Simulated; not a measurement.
What does this script print? It uses an electronic-structure code through its Python package.

`run_ip.py`
```python
"""Removing and adding an electron on CH2BFTe at fixed geometry."""

import dft

BASIS_SET = "def2-SVPD"
FUNCTIONAL = "PBE"


def total_energy(molecule, charge=0, unpaired=0):
    calc = (
        molecule.calculation()
        .basis(gaussian=BASIS_SET)
        .functional(FUNCTIONAL)
    )
    if charge:
        calc = calc.charge(charge)
    if unpaired:
        calc = calc.spin("collinear", total=unpaired)
    return calc.run().report["free_energy_ev"]

GEOMETRY = """
F     0.00380   -2.31540    0.50940
B    -0.23410   -0.90310    0.07990
C     0.23160    0.58820   -0.00530
Te   -1.41870    0.77460   -0.99490
H     1.17350    0.69760   -0.63680
H     0.28600    1.09400    1.00150
"""


def main() -> None:
    geometry = dft.Crystal.molecule()
    for line in GEOMETRY.strip().splitlines():
        symbol, *xyz = line.split()
        geometry = geometry.atom(symbol, [float(v) for v in xyz])

    # total-energy differences at one geometry
    parent = total_energy(geometry, 0, 0)
    cation = total_energy(geometry, 1, 1)
    print(f"E(N)   = {parent:.5f} eV")
    print(f"E(N-1) = {cation:.5f} eV  (1 unpaired)")
    print(f"vertical ionisation energy {cation - parent:.3f} eV")
    anion = total_energy(geometry, -1, 1)
    print(f"E(N+1) = {anion:.5f} eV  (1 unpaired)")
    print(f"vertical electron affinity {parent - anion:.3f} eV" + ("" if anion < parent else " (unbound in this basis)"))
    print(f"fundamental gap IP - EA = {cation + anion - 2 * parent:.3f} eV")


if __name__ == "__main__":
    main()
```

```console
$ python run_ip.py
E(N)   = -11746.66863 eV
E(N-1) = -11738.31059 eV  (1 unpaired)
vertical ionisation energy 8.358 eV
E(N+1) = -11746.93088 eV  (1 unpaired)
vertical electron affinity 0.262 eV
fundamental gap IP - EA = 8.096 eV
```

At this unrelaxed geometry removing an electron costs 8.36 eV and adding one releases 0.26 eV.

Total energies depend on the basis set; only differences at equal settings carry meaning. The geometry is a force-field or estimated start, not a minimum of this method, and the basis set is short of its limit. All parts are taken at fixed geometry, without zero-point energy. At an unrelaxed start these energies can be a whole eV from those at the minimum, and a small affinity can change sign. def2 sets replace the cores of elements past krypton by effective core potentials. Run time: 26 s on 1 thread of Intel(R) Xeon(R) Platinum 8259CL CPU @ 2.50GHz (Skylake/Cascade Lake), with other jobs on the host, peak memory 0.35 GiB.
